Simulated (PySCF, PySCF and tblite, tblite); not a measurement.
# C9H10O2: conformers and averaged spectra

Which conformers does C9H10O2 (`CCOC(=O)c1ccccc1`) populate, and what do their averaged NMR parameters look like?

Computed with tblite 0.8.0 (tight binding) and PySCF 2.14.0 (DFT, with response routines of our own); each step states its level. Atoms count from 0 throughout.

## Step 1: The molecule as given

21 atoms, charge 0, multiplicity 1; geometry from: MMFF94s geometry.

Bonds of the start (Å): C0–C1 1.53, C0–H11 1.10, C0–H12 1.11, C0–H13 1.09, C10–H20 1.08, C1–H14 1.09, C1–H15 1.10, C1–O2 1.42, C3–C5 1.49, C3–O4 1.20, C5–C10 1.40, C5–C6 1.40, C6–C7 1.39, C6–H16 1.08, C7–C8 1.40, C7–H17 1.09, C8–C9 1.39, C8–H18 1.09, C9–C10 1.40, C9–H19 1.08, O2–C3 1.38.

## Step 2: GFN2-xTB relaxation, conformer 1

Job settings and geometry (Å):

```
{"job": {"xc": "GFN2-xTB", "basis": "xTB", "kind": "relax"}, "charge": 0, "multiplicity": 1}
C      3.523400    -0.236900     0.452400
C      2.602900    -1.139000    -0.363900
O      1.244900    -0.916000     0.000800
C      0.611400     0.089500    -0.691400
O      1.112900     0.781400    -1.539900
C     -0.804400     0.220000    -0.233600
C     -1.592500     1.209300    -0.838100
C     -2.917200     1.381000    -0.440800
C     -3.463000     0.560600     0.549400
C     -2.689900    -0.420100     1.158500
C     -1.357300    -0.594100     0.765700
H      3.310800     0.815600     0.232300
H      3.335800    -0.370100     1.535600
H      4.570300    -0.443800     0.233700
H      2.767100    -1.010800    -1.429000
H      2.824600    -2.187900    -0.102200
H     -1.176300     1.849100    -1.607600
H     -3.534400     2.137100    -0.917400
H     -4.504500     0.699900     0.856900
H     -3.107400    -1.049900     1.934900
H     -0.766100    -1.357800     1.257400
```

Command:

```sh
> OMP_NUM_THREADS=1 python ens_run.py task.json out
```

This one command runs the whole study; its stages follow in the order run.

The program printed:

```text
step      E/eV     max force
  0    -884.30813    1.414
  1    -884.36652    0.793
  2    -884.38386    0.502
  3    -884.39185    0.309
  4    -884.39611    0.153
  5    -884.39859    0.121
  6    -884.40077    0.083
  7    -884.40170    0.073
  8    -884.40250    0.061
  9    -884.40309    0.054
 10    -884.40353    0.049
 11    -884.40383    0.046
 12    -884.40411    0.032
 13    -884.40411    0.032
 14    -884.40423    0.024
 15    -884.40443    0.030
 16    -884.40448    0.028
 17    -884.40458    0.026
 18    -884.40465    0.028
 19    -884.40471    0.020
 20    -884.40477    0.019
 21    -884.40481    0.019
 22    -884.40486    0.018
 23    -884.40489    0.014
 24    -884.40492    0.013
 25    -884.40495    0.011
 26    -884.40496    0.007
 27    -884.40497    0.007
 28    -884.40498    0.007
 29    -884.40499    0.009
 30    -884.40501    0.010
 31    -884.40503    0.012
 32    -884.40505    0.012
 33    -884.40508    0.015
 34    -884.40511    0.018
 35    -884.40513    0.013
 36    -884.40515    0.009
 37    -884.40515    0.007
 38    -884.40516    0.008
 39    -884.40517    0.007
 40    -884.40518    0.005
 41    -884.40518    0.004
```

The energy fell by 0.097 eV, and the atoms moved 0.03 Å (root mean square).

GFN2-xTB relaxation, conformer 2:

Job settings and geometry (Å):

```
{"job": {"xc": "GFN2-xTB", "basis": "xTB", "kind": "relax"}, "charge": 0, "multiplicity": 1}
C      3.573900     1.117600     0.334100
C      2.770100    -0.168400     0.287300
O      1.401500     0.150500     0.116900
C      0.568000    -0.915200     0.053200
O      0.913300    -2.091700     0.164100
C     -0.849000    -0.495900    -0.132500
C     -1.214500     0.855500    -0.239800
C     -2.550700     1.203400    -0.411100
C     -3.527100     0.201300    -0.488200
C     -3.174900    -1.139000    -0.380200
C     -1.833900    -1.489800    -0.207100
H      3.211600     1.759000     1.152000
H      4.626600     0.923600     0.484100
H      3.432300     1.682500    -0.597000
H      3.118700    -0.785600    -0.534200
H      2.902400    -0.712800     1.253300
H     -0.470400     1.646700    -0.177800
H     -2.842300     2.239500    -0.497300
H     -4.576200     0.479600    -0.623000
H     -3.925900    -1.911300    -0.436100
H     -1.562300    -2.532500    -0.120400
```

The program printed:

```text
step      E/eV     max force
  0    -884.29040    1.953
  1    -884.34478    1.828
  2    -884.37004    0.310
  3    -884.37694    0.176
  4    -884.38099    0.145
  5    -884.38261    0.108
  6    -884.38392    0.073
  7    -884.38455    0.062
  8    -884.38503    0.044
  9    -884.38536    0.041
 10    -884.38560    0.036
 11    -884.38560    0.036
 12    -884.38569    0.030
 13    -884.38586    0.047
 14    -884.38593    0.037
 15    -884.38604    0.047
 16    -884.38619    0.030
 17    -884.38625    0.017
 18    -884.38632    0.017
 19    -884.38636    0.026
 20    -884.38640    0.019
 21    -884.38641    0.009
 22    -884.38642    0.007
 23    -884.38643    0.006
 24    -884.38643    0.005
 25    -884.38644    0.004
 26    -884.38644    0.004
```

The energy fell by 0.096 eV, and the atoms moved 0.02 Å (root mean square).

## Step 3: Shieldings, conformer 1: KT2/6-31G*

Job settings and geometry (Å):

```
{"job": {"xc": "KT2", "basis": "6-31G*", "kind": "nmr", "pop": true}, "charge": 0, "multiplicity": 1}
C      3.513027    -0.219353     0.455003
C      2.602665    -1.135404    -0.350917
O      1.230902    -0.927437    -0.019554
C      0.598695     0.069767    -0.654613
O      1.119920     0.763063    -1.494884
C     -0.811486     0.214904    -0.216980
C     -1.591103     1.196233    -0.824892
C     -2.908125     1.369540    -0.445100
C     -3.454094     0.565694     0.543180
C     -2.682179    -0.412892     1.149759
C     -1.363707    -0.591769     0.774367
H      3.314025     0.818462     0.198931
H      3.341472    -0.360150     1.519680
H      4.551165    -0.445444     0.228768
H      2.739866    -0.956590    -1.422638
H      2.795870    -2.185284    -0.119822
H     -1.143391     1.809953    -1.591906
H     -3.511188     2.130720    -0.917300
H     -4.483177     0.701902     0.842101
H     -3.111628    -1.038174     1.918610
H     -0.756449    -1.350797     1.241977
```

The program printed:

```text
coarse grid: 18152 points
cycle   1  E = -507.8149844924  dE =  1.710e+00  |g| = 1.061e+00  |ddm| = 4.655e+00
cycle   2  E = -507.0005054408  dE =  8.145e-01  |g| = 2.193e+00  |ddm| = 3.456e+00
cycle   3  E = -507.9714835977  dE = -9.710e-01  |g| = 6.072e-01  |ddm| = 2.857e+00
cycle   4  E = -508.0499796084  dE = -7.850e-02  |g| = 1.607e-01  |ddm| = 7.002e-01
cycle   5  E = -508.0538465846  dE = -3.867e-03  |g| = 7.555e-02  |ddm| = 1.907e-01
cycle   6  E = -508.0551431731  dE = -1.297e-03  |g| = 1.903e-02  |ddm| = 9.509e-02
cycle   7  E = -508.0552214864  dE = -7.831e-05  |g| = 9.670e-03  |ddm| = 3.089e-02
cycle   8  E = -508.0552486805  dE = -2.719e-05  |g| = 1.922e-03  |ddm| = 1.232e-02
cycle   9  E = -508.0552496152  dE = -9.347e-07  |g| = 5.949e-04  |ddm| = 3.068e-03
final grid: 177008 points
cycle  10  E = -507.8546077062  dE = -2.118e-04  |g| = 1.146e-02  |ddm| = 7.756e-02
cycle  11  E = -507.8545748282  dE =  3.288e-05  |g| = 1.678e-02  |ddm| = 3.047e-02
cycle  12  E = -507.8546310724  dE = -5.624e-05  |g| = 6.740e-03  |ddm| = 2.073e-02
cycle  13  E = -507.8546403817  dE = -9.309e-06  |g| = 9.045e-04  |ddm| = 6.558e-03
cycle  14  E = -507.8546405342  dE = -1.525e-07  |g| = 3.411e-04  |ddm| = 1.004e-03
cycle  15  E = -507.8546405590  dE = -2.471e-08  |g| = 7.589e-05  |ddm| = 4.164e-04
cycle  16  E = -507.8546405601  dE = -1.127e-09  |g| = 4.014e-05  |ddm| = 1.202e-04
cycle  17  E = -507.8546405605  dE = -4.327e-10  |g| = 1.135e-05  |ddm| = 5.377e-05
converged SCF energy = -507.8546405605

GIAO shielding tensors (ppm)
atom      isotropic    diamagn.    paramagn.     s11        s22        s33       span
  0 C      178.653     250.186     -71.533    160.885    180.981    194.093     33.208
  1 C      135.894     240.936    -105.042     98.417    135.287    173.978     75.561
  2 O      150.284     401.228    -250.944      8.677    194.613    247.562    238.885
  3 C       47.425     253.578    -206.153    -27.548     81.311     88.512    116.059
  4 O       -2.800     403.330    -406.130   -223.466   -129.549    344.615    568.081
  5 C       79.655     253.941    -174.286      3.531     66.096    169.339    165.808
  6 C       79.444     261.198    -181.754     -8.637     60.453    186.517    195.154
  7 C       82.214     256.260    -174.046     -4.335     68.778    182.199    186.533
  8 C       78.985     254.693    -175.708    -10.355     63.903    183.408    193.763
  9 C       82.484     256.964    -174.479     -4.340     69.624    182.169    186.509
 10 C       81.053     264.141    -183.088     -2.323     60.718    184.766    187.089
 11 H       30.623      30.378       0.245     26.009     31.164     34.697      8.688
 12 H       31.150      30.523       0.627     27.429     29.827     36.194      8.765
 13 H       31.477      28.472       3.005     27.906     28.507     38.017     10.110
 14 H       26.975      29.303      -2.328     23.158     27.043     30.725      7.568
 15 H       28.378      29.635      -1.256     23.237     28.733     33.164      9.927
 16 H       24.322      33.330      -9.008     19.866     24.285     28.815      8.948
 17 H       25.111      27.357      -2.246     21.359     26.173     27.801      6.442
 18 H       25.101      25.609      -0.508     21.736     25.896     27.670      5.934
 19 H       25.194      28.947      -3.752     21.413     26.099     28.071      6.658
 20 H       24.508      35.644     -11.136     19.526     24.220     29.778     10.253
```

It took 64 s on 1 thread of Arm Neoverse V1, shared host; peak memory 0.79 GiB.

This run: HOMO -6.17 eV, LUMO -1.79 eV; dipole 1.78 D.

The fields below are evaluated on a grid from the run's orbitals.

Frontier orbitals at KT2/6-31G*, with the share of their density that lies nearest to each atom:

```tsv
orbital	energy (eV)	lies on
HOMO	-6.17	O4 68 %; O2 11 %; C5 6 %
LUMO	-1.79	C3, C5, C8 about 16 % each; O4 13 %; C6, C10 about 9 % each
```

ELF in a plane through or near 11 of the atoms.

Ten even steps from ' ' (0.00) to '@' (1.00):
```
                                                        
                                                        
                                                        
                                    **@@%%::            
                          ==##==    @@@@@@++            
                          %%@@@@::..@@@@@@--            
                      ..  **@@@@++==**@@##              
                ..  ==##==  ####..@@..--**::##%%==      
      ::++--::++**--##%%##  ::##::**++@@++##@@@@%%      
      ++@@%%++%%%%==####++::==####::..++::**@@@@%%      
      **@@@@++**##--::++--##%%++**--::##@@++----..      
      --##**::::::    ----++##++@@++##::--==            
        ..          ++##%%==..--::##%%::**@@++          
                  ..%%%%####..++@@%%====@@@@@@++        
                  ..**%%%%**  %%@@@@::..%%@@@@==        
                    ::--==::  ##@@@@..  ..**--          
                              --##**                    
                                                        
                                                        
                                                        
```
The map spans 14.3 Å across and 10.0 Å up, centred on the molecule. Atoms in the plane (x, y in Å): C3 (-0.6, -0.6), C5 (0.8, -0.2), C6 (1.8, -1.3), C7 (3.1, -1.0), C8 (3.5, 0.3), C9 (2.6, 1.4), C10 (1.3, 1.1), H16 (1.4, -2.3), H17 (3.8, -1.8), H19 (2.9, 2.4), H20 (0.5, 1.9).

On the surface of density 0.002 e/bohr³ the electrostatic potential runs from -1.49 V near O4 to 0.89 V near H18.

## Step 4: Single-point energy, conformer 1: PBE0/def2-SVP

The job, as its differences from that of step 3:

```diff
@@ -1,2 +1,2 @@
-{"job": {"xc": "KT2", "basis": "6-31G*", "kind": "nmr", "pop": true}, "charge": 0, "multiplicity": 1}
+{"job": {"xc": "PBE0", "basis": "def2-SVP", "kind": "sp"}, "charge": 0, "multiplicity": 1}
 C      3.513027    -0.219353     0.455003
```

The program printed:

```text
coarse grid: 18152 points
cycle   1  E = -498.2672225792  dE =  1.892e+00  |g| = 8.837e-01  |ddm| = 5.420e+00
cycle   2  E = -497.9458578156  dE =  3.214e-01  |g| = 1.573e+00  |ddm| = 2.602e+00
cycle   3  E = -498.4091489073  dE = -4.633e-01  |g| = 2.874e-01  |ddm| = 1.911e+00
cycle   4  E = -498.4253426060  dE = -1.619e-02  |g| = 8.412e-02  |ddm| = 3.563e-01
cycle   5  E = -498.4265142058  dE = -1.172e-03  |g| = 2.697e-02  |ddm| = 8.151e-02
cycle   6  E = -498.4266818198  dE = -1.676e-04  |g| = 5.758e-03  |ddm| = 3.493e-02
cycle   7  E = -498.4266886155  dE = -6.796e-06  |g| = 2.461e-03  |ddm| = 8.733e-03
final grid: 177008 points
cycle   8  E = -498.5115810983  dE = -3.215e-05  |g| = 1.305e-02  |ddm| = 5.967e-02
cycle   9  E = -498.5115341381  dE =  4.696e-05  |g| = 1.997e-02  |ddm| = 3.485e-02
cycle  10  E = -498.5116177567  dE = -8.362e-05  |g| = 2.452e-03  |ddm| = 2.191e-02
cycle  11  E = -498.5116190253  dE = -1.269e-06  |g| = 5.118e-04  |ddm| = 2.534e-03
cycle  12  E = -498.5116190734  dE = -4.810e-08  |g| = 1.767e-04  |ddm| = 6.708e-04
cycle  13  E = -498.5116190797  dE = -6.230e-09  |g| = 5.506e-05  |ddm| = 2.486e-04
cycle  14  E = -498.5116190804  dE = -7.290e-10  |g| = 2.068e-05  |ddm| = 8.739e-05
converged SCF energy = -498.5116190804
```

Run time: 16 s. Hardware: 1 thread of Arm Neoverse V1, shared host; peak memory 0.8 GiB.

Key values: HOMO -7.52 eV, LUMO -1.23 eV; dipole 1.80 D.

## Step 5: Shieldings, conformer 2: KT2/6-31G*

Job settings and geometry (Å):

```
{"job": {"xc": "KT2", "basis": "6-31G*", "kind": "nmr", "pop": false}, "charge": 0, "multiplicity": 1}
C      3.555301     1.130609     0.335486
C      2.772848    -0.168440     0.297573
O      1.392680     0.142856     0.112893
C      0.554161    -0.899575     0.059612
O      0.920585    -2.046508     0.158212
C     -0.857325    -0.486210    -0.131169
C     -1.222175     0.853213    -0.236813
C     -2.550882     1.191364    -0.413022
C     -3.518636     0.201522    -0.484526
C     -3.159050    -1.132998    -0.380068
C     -1.832714    -1.477833    -0.203916
H      3.204634     1.755262     1.152751
H      4.610434     0.916997     0.478816
H      3.425665     1.673456    -0.597029
H      3.103777    -0.811266    -0.526261
H      2.886269    -0.731579     1.231100
H     -0.462399     1.616678    -0.180089
H     -2.834992     2.230210    -0.495041
H     -4.555431     0.471528    -0.622068
H     -3.914541    -1.902573    -0.436202
H     -1.527128    -2.509770    -0.119961
```

The program printed:

```text
coarse grid: 18152 points
cycle   1  E = -507.8134019527  dE =  1.713e+00  |g| = 1.064e+00  |ddm| = 4.653e+00
cycle   2  E = -507.0020635361  dE =  8.113e-01  |g| = 2.191e+00  |ddm| = 3.429e+00
cycle   3  E = -507.9752172612  dE = -9.732e-01  |g| = 5.911e-01  |ddm| = 2.807e+00
cycle   4  E = -508.0492993880  dE = -7.408e-02  |g| = 1.610e-01  |ddm| = 6.880e-01
cycle   5  E = -508.0532245541  dE = -3.925e-03  |g| = 7.428e-02  |ddm| = 1.883e-01
cycle   6  E = -508.0544855272  dE = -1.261e-03  |g| = 1.865e-02  |ddm| = 9.356e-02
cycle   7  E = -508.0545612671  dE = -7.574e-05  |g| = 9.333e-03  |ddm| = 3.000e-02
cycle   8  E = -508.0545863246  dE = -2.506e-05  |g| = 2.026e-03  |ddm| = 1.193e-02
cycle   9  E = -508.0545873905  dE = -1.066e-06  |g| = 5.438e-04  |ddm| = 3.144e-03
final grid: 177008 points
cycle  10  E = -507.8538453452  dE = -2.188e-04  |g| = 1.148e-02  |ddm| = 7.674e-02
cycle  11  E = -507.8538246522  dE =  2.069e-05  |g| = 1.500e-02  |ddm| = 3.013e-02
cycle  12  E = -507.8538730912  dE = -4.844e-05  |g| = 5.029e-03  |ddm| = 1.899e-02
cycle  13  E = -507.8538781808  dE = -5.090e-06  |g| = 1.010e-03  |ddm| = 4.995e-03
cycle  14  E = -507.8538783720  dE = -1.912e-07  |g| = 3.608e-04  |ddm| = 1.108e-03
cycle  15  E = -507.8538783991  dE = -2.714e-08  |g| = 7.164e-05  |ddm| = 4.198e-04
cycle  16  E = -507.8538784000  dE = -8.931e-10  |g| = 3.939e-05  |ddm| = 1.146e-04
cycle  17  E = -507.8538784004  dE = -4.027e-10  |g| = 1.253e-05  |ddm| = 5.408e-05
converged SCF energy = -507.8538784004

GIAO shielding tensors (ppm)
atom      isotropic    diamagn.    paramagn.     s11        s22        s33       span
  0 C      180.111     249.871     -69.761    167.508    179.405    193.419     25.911
  1 C      134.839     240.678    -105.839    114.643    120.731    169.143     54.501
  2 O      149.343     400.769    -251.426      1.663    210.813    235.553    233.891
  3 C       47.145     252.447    -205.302    -27.219     82.618     86.036    113.255
  4 O      -15.066     402.478    -417.544   -237.114   -140.674    332.590    569.704
  5 C       79.946     253.850    -173.904      3.276     66.494    170.068    166.792
  6 C       81.054     264.963    -183.909     -2.213     60.923    184.451    186.664
  7 C       82.499     257.442    -174.944     -4.441     69.792    182.145    186.587
  8 C       79.065     254.708    -175.643    -10.289     64.048    183.436    193.725
  9 C       82.204     255.904    -173.700     -4.282     68.660    182.234    186.517
 10 C       79.723     260.362    -180.639     -8.219     60.691    186.696    194.915
 11 H       30.881      30.556       0.324     27.355     29.313     35.974      8.619
 12 H       31.224      28.193       3.031     27.172     29.048     37.451     10.279
 13 H       30.878      30.478       0.399     27.360     29.294     35.979      8.619
 14 H       27.814      29.682      -1.869     22.803     28.599     32.039      9.236
 15 H       27.811      29.770      -1.959     22.797     28.606     32.030      9.233
 16 H       24.501      36.562     -12.062     19.417     24.304     29.780     10.363
 17 H       25.200      29.640      -4.440     21.427     26.040     28.133      6.706
 18 H       25.107      25.672      -0.565     21.750     25.886     27.684      5.934
 19 H       25.113      26.757      -1.645     21.376     26.195     27.768      6.392
 20 H       24.356      32.529      -8.173     19.964     24.391     28.711      8.747
```

Run time: 51 s. Hardware: 1 thread of Arm Neoverse V1, shared host; peak memory 0.8 GiB.

Key values: HOMO -6.12 eV, LUMO -1.77 eV; dipole 1.96 D.

## Step 6: Single-point energy, conformer 2: PBE0/def2-SVP

The job, as its differences from that of step 5:

```diff
@@ -1,2 +1,2 @@
-{"job": {"xc": "KT2", "basis": "6-31G*", "kind": "nmr", "pop": false}, "charge": 0, "multiplicity": 1}
+{"job": {"xc": "PBE0", "basis": "def2-SVP", "kind": "sp"}, "charge": 0, "multiplicity": 1}
 C      3.555301     1.130609     0.335486
```

The program printed:

```text
coarse grid: 18152 points
cycle   1  E = -498.2662299549  dE =  1.896e+00  |g| = 8.868e-01  |ddm| = 5.416e+00
cycle   2  E = -497.9431664314  dE =  3.231e-01  |g| = 1.578e+00  |ddm| = 2.614e+00
cycle   3  E = -498.4098212245  dE = -4.667e-01  |g| = 2.833e-01  |ddm| = 1.909e+00
cycle   4  E = -498.4255179003  dE = -1.570e-02  |g| = 8.465e-02  |ddm| = 3.528e-01
cycle   5  E = -498.4267166119  dE = -1.199e-03  |g| = 2.651e-02  |ddm| = 8.229e-02
cycle   6  E = -498.4268791317  dE = -1.625e-04  |g| = 5.694e-03  |ddm| = 3.464e-02
cycle   7  E = -498.4268857445  dE = -6.613e-06  |g| = 2.467e-03  |ddm| = 8.503e-03
final grid: 177008 points
cycle   8  E = -498.5115868884  dE = -3.014e-05  |g| = 1.315e-02  |ddm| = 6.141e-02
cycle   9  E = -498.5115358908  dE =  5.100e-05  |g| = 2.054e-02  |ddm| = 3.551e-02
cycle  10  E = -498.5116236752  dE = -8.778e-05  |g| = 2.697e-03  |ddm| = 2.254e-02
cycle  11  E = -498.5116251649  dE = -1.490e-06  |g| = 5.129e-04  |ddm| = 2.683e-03
cycle  12  E = -498.5116252132  dE = -4.838e-08  |g| = 1.739e-04  |ddm| = 6.720e-04
cycle  13  E = -498.5116252195  dE = -6.288e-09  |g| = 5.578e-05  |ddm| = 2.514e-04
cycle  14  E = -498.5116252203  dE = -7.660e-10  |g| = 1.976e-05  |ddm| = 8.876e-05
converged SCF energy = -498.5116252203
```

Wall time 19 s (1 thread of Arm Neoverse V1, shared host); peak memory 0.8 GiB.

In short: HOMO -7.52 eV, LUMO -1.21 eV; dipole 1.97 D.

[end of part 1 of 2]
